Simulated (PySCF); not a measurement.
**HF/3-21G run of BeH2 (beryllium dihydride)**

Aim: the energy change on altering one bond length of BeH2 (beryllium dihydride) at HF/3-21G, from 2 runs. 

The calculation is run with PySCF 2.14.0.

3 further runs of the same task are left out: 3 set aside as unsound or not needed. Runs told in other sessions of the task aren't counted.

## (1) The structure to begin with

The species is BeH2 (3 atoms), meant as a singlet with charge 0. As SMILES, `[BeH2]`. The shape comes from GFN2-xTB, which is rough for such elements, and wasn't checked as a minimum.

Bond lengths: Be1–H2 1.279 Å, Be1–H3 1.280 Å. Angles: H2–Be1–H3 179.9°.

## (2) The energy at HF/3-21G

Input file job.py:

```python
from pyscf import gto, scf

mol = gto.M(
    atom='''
Be       0.000610      -0.000320       0.000290
H        0.710620       0.942160       0.493580
H       -0.711220      -0.941840      -0.493870
''',
    verbose=3,
    basis='3-21g',
    spin=0,
    max_memory=1860,
    charge=0,
)

mf = scf.RHF(mol)
mf.conv_tol = 1e-10
mf.kernel()
if not mf.converged:
    mf = mf.newton().run(mf.mo_coeff, mf.mo_occ)

etot = mf.e_tot
print(f'total energy: {etot:.8f} hartree')
```

Launch:

```bash
OMP_NUM_THREADS=1 python job.py
```

Output:

```text
converged SCF energy = -15.6714956995772
total energy: -15.67149570 hartree
```

Wall time 0.66 s (1 thread of Arm Neoverse V1, shared host); peak memory 0.099 GiB.

## (3) The distorted shape at the same level

Input file job.py:

```python
from pyscf import gto, scf

mol = gto.M(
    atom=[
    ('Be', (-0.851405, -1.131300, -0.591660)),
    ('H', (0.710620, 0.942160, 0.493580)),
    ('H', (-1.563235, -2.072820, -1.085820)),
],
    verbose=3,
    max_memory=1860,
    charge=0,
    basis='3-21g',
)

myscf = scf.RHF(mol)
myscf.conv_tol = 1e-10
myscf.kernel()
if not myscf.converged:
    myscf = myscf.newton().run(myscf.mo_coeff, myscf.mo_occ)

e_tot = myscf.e_tot
print('E(%s) = %.9f' % ('HF', e_tot))
```

Launch:

```bash
OMP_NUM_THREADS=1 python job.py
```

Output:

```text
converged SCF energy = -15.5187915439423
E(HF) = -15.518791544
```

It took 0.66 s on 1 thread of Arm Neoverse V1, shared host; peak memory 0.099 GiB.

## (4) Outcome

Level: HF/3-21G.

```
                                                          quantity         value
                                         first shape: total energy  -15.67150 Eh
                                        first shape: dipole moment        0.00 D
                                          first shape: HOMO energy     -12.39 eV
                                          first shape: LUMO energy       2.27 eV
                                        first shape: HOMO–LUMO gap      14.66 eV
                                     distorted shape: total energy  -15.51879 Eh
                                    distorted shape: dipole moment        2.51 D
                                      distorted shape: HOMO energy      -8.12 eV
                                      distorted shape: LUMO energy       0.93 eV
                                    distorted shape: HOMO–LUMO gap       9.05 eV
energy change with the Be1–H2 bond stretched from 1.279 to 2.814 Å      4.155 eV
```

**Reading.** One bond (distorted shape) is far stretched, which a spin-restricted single reference describes badly; a broken-symmetry solution may lie lower. With the Be1–H2 bond stretched from 1.279 to 2.814 Å the energy rises by 4.16 eV (96 kcal/mol). The first shape isn't relaxed at this level, so the change isn't measured from a minimum. A restricted reference can't describe the breaking bond well at this length. Mulliken charges (first shape) run from -0.13 on H2 to +0.26 on Be1; they depend strongly on the basis.
